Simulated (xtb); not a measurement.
# CH4AsBS (SMILES B1SC[AsH]1): GFN2-xTB

We compute an optimisation with harmonic vibrations of CH4AsBS. 

Program for the calculation: xtb 6.7.1.

2 further runs of the same task are left out: 2 set aside as unsound or not needed.

### 1 Starting point

CH4AsBS: 8 atoms, total charge 0, spin state singlet. SMILES: `B1SC[AsH]1`. All atoms were displaced at random from a relaxed shape. The run starts from this shape.

Bond lengths: B1–S2 1.703 Å, S2–C3 1.846 Å, B1–As4 1.994 Å, C3–As4 1.967 Å, B1–H5 1.172 Å, C3–H6 1.204 Å, C3–H7 1.119 Å, As4–H8 1.591 Å. Some angles: B1–S2–C3 85.9°, S2–B1–As4 100.7°, S2–C3–As4 96.8°, B1–As4–C3 75.3°, S2–B1–H5 114.8°, As4–B1–H5 142.4°, S2–C3–H6 110.9°, S2–C3–H7 106.2°, As4–C3–H6 122.1°, As4–C3–H7 118.5°.

### 2 An optimisation with harmonic vibrations at GFN2-xTB

Input file input.xyz:

```xyz
8

B     -1.26355000     0.23275000    -0.70301000
S     -0.39940000     1.49678000     0.04139000
C      0.91271000     0.23732000     0.35529000
As     0.13164000    -1.19135000    -0.74780000
H     -2.28164000     0.55170000    -1.18825000
H      1.10420000     0.10202000     1.53587000
H      1.87619000     0.70072000     0.02423000
H     -0.44675000    -1.91391000     0.54641000
```

The run is started by

```bash
$ xtb --gfn 2 --ohess extreme -P 1 -- input.xyz > out.txt
```

Log:

```text
* xtb version 6.7.1
[...]
          :  # basis functions                  32          :
[...]
          :  # electrons                        22          :
[...]
          :  Hamiltonian                  GFN2-xTB          :
[...]
          :  net charge                          0          :
          :  unpaired electrons                  0          :
[...]
   *** convergence criteria satisfied after 14 iterations ***
[...]
   *** GEOMETRY OPTIMIZATION CONVERGED AFTER 12 ITERATIONS ***
[...]
   *** convergence criteria satisfied after 3 iterations ***
[...]
         ::                     SUMMARY                     ::
         :::::::::::::::::::::::::::::::::::::::::::::::::::::
         :: total energy             -11.007194217932 Eh    ::
         :: gradient norm              0.000032614933 Eh/a0 ::
         :: HOMO-LUMO gap              3.269420905279 eV    ::
         ::.................................................::
         :: SCC energy               -11.084828945884 Eh    ::
         :: -> isotropic ES            0.019558032093 Eh    ::
         :: -> anisotropic ES         -0.000964155660 Eh    ::
         :: -> anisotropic XC          0.002860431461 Eh    ::
         :: -> dispersion             -0.005616948502 Eh    ::
         :: repulsion energy           0.077634727952 Eh    ::
         :: add. restraining           0.000000000000 Eh    ::
         :: total charge               0.000000000000 e     ::
         :::::::::::::::::::::::::::::::::::::::::::::::::::::
[...]
        11        2.0000           -0.3728987             -10.1471 (HOMO)
        12                         -0.2527496              -6.8777 (LUMO)
[...]
     #   Z          covCN         q      C6AA      α(0)
     1   5 B        2.797     0.239    17.728     7.037
     2  16 S        2.320    -0.209   149.974    20.611
     3   6 C        3.738    -0.066    21.855     6.671
     4  33 As       3.282     0.083   211.792    26.668
     5   1 H        0.940    -0.103     5.674     3.724
     6   1 H        0.925     0.044     2.395     2.420
     7   1 H        0.924     0.039     2.464     2.455
     8   1 H        0.970    -0.026     3.544     2.942
[...]
     #   Z sym  total        # sym  WBO       # sym  WBO       # sym  WBO
 ---------------------------------------------------------------------------
     1   5 B    3.413 --     2 S    1.384     4 As   1.018     5 H    0.966
     2  16 S    2.396 --     1 B    1.384     3 C    1.011
     3   6 C    3.947 --     2 S    1.011     4 As   0.994     7 H    0.964
                             6 H    0.962
     4  33 As   2.999 --     1 B    1.018     3 C    0.994     8 H    0.950
     5   1 H    0.989 --     1 B    0.966
     6   1 H    0.998 --     3 C    0.962
     7   1 H    0.998 --     3 C    0.964
     8   1 H    0.999 --     4 As   0.950
 ---------------------------------------------------------------------------
[...]
molecular dipole:
                 x           y           z       tot (Debye)
 q only:        0.197      -0.638      -0.222
   full:        0.091      -0.105       0.153       0.525
molecular quadrupole (traceless):
[...]
 projected vibrational frequencies (cm⁻¹)
eigval :       -0.00    -0.00    -0.00     0.00     0.00     0.00
eigval :      136.91   325.33   504.27   536.70   585.04   629.98
eigval :      698.66   714.53   786.01   807.15   949.95   991.06
eigval :     1098.69  1411.26  1832.29  2662.48  2950.40  2965.72
 reduced masses (amu)
   1: 49.53   2: 31.73   3: 39.67   4: 53.60   5: 45.44   6: 28.62   7: 14.11   8: 44.64
   9:  2.90  10: 16.86  11: 12.78  12:  3.82  13:  4.52  14: 16.08  15:  4.61  16: 11.00
  17:  7.60  18:  1.73  19:  3.18  20:  1.80  21:  1.97  22:  1.82  23:  1.83  24:  1.69
[...]
         ::                  THERMODYNAMIC                  ::
         :::::::::::::::::::::::::::::::::::::::::::::::::::::
         :: total free energy         -10.989582522173 Eh   ::
         ::.................................................::
         :: total energy              -11.007194217933 Eh   ::
         :: zero point energy           0.046899359784 Eh   ::
         :: G(RRHO) w/o ZPVE           -0.029287664024 Eh   ::
         :: G(RRHO) contrib.            0.017611695760 Eh   ::
         :::::::::::::::::::::::::::::::::::::::::::::::::::::
[...]
          | TOTAL ENERGY              -11.007194217933 Eh   |
          | TOTAL ENTHALPY            -10.954234993319 Eh   |
          | TOTAL FREE ENERGY         -10.989582522173 Eh   |
          | GRADIENT NORM               0.000032601183 Eh/α |
[...]
```

Standard error:

```text
normal termination of xtb
```

It also wrote xtbopt.xyz:

```text
8
 energy: -11.007194217932 gnorm: 0.000032614933 xtb: 6.7.1
B           -1.24232171187512        0.27691199677572       -0.74355387152195
S           -0.38307127622016        1.52398644034457        0.14838158448494
C            0.95507524186008        0.28874773948529        0.39310762920129
As           0.14259994858351       -1.20326971359467       -0.68954776614067
H           -2.30584978169742        0.43746921697992       -1.19768025076680
H            1.07993652879467        0.08403358712907        1.45606817560213
H            1.89099401049579        0.68365339261582       -0.00606719139258
H           -0.50396230308198       -1.87550097736131        0.50342259316659
```

Run time: 0.53 s. Hardware: 1 thread of Intel Xeon at 2.50GHz (Skylake/Cascade Lake), shared host.

### 3 Outcome

At GFN2-xTB:

| quantity | value |
| --- | --- |
| total energy at the end | -11.00719 Eh |
| dipole moment | 0.53 D |
| HOMO energy | -10.15 eV |
| LUMO energy | -6.88 eV |
| HOMO–LUMO gap | 3.27 eV |
| dispersion energy | -14.75 kJ/mol |
| mean polarisability (D4 model) | 72.5 bohr³ |
| lowest harmonic wavenumber | 137 cm⁻¹ |
| highest harmonic wavenumber | 2966 cm⁻¹ |
| zero-point energy | 123.1 kJ/mol |

**Reading.** At the final geometry: Bond lengths: B1–S2 1.758 Å, S2–C3 1.837 Å, B1–As4 2.028 Å, C3–As4 2.015 Å, B1–H5 1.168 Å, C3–H6 1.090 Å, C3–H7 1.091 Å, As4–H8 1.514 Å. Some angles: B1–S2–C3 86.9°, S2–B1–As4 99.8°, S2–C3–As4 97.6°, B1–As4–C3 75.5°, S2–B1–H5 123.0°, As4–B1–H5 137.1°, S2–C3–H6 109.9°, S2–C3–H7 109.4°, As4–C3–H6 115.6°, As4–C3–H7 114.7°. All 18 modes are real, so the shape is a minimum at this level.
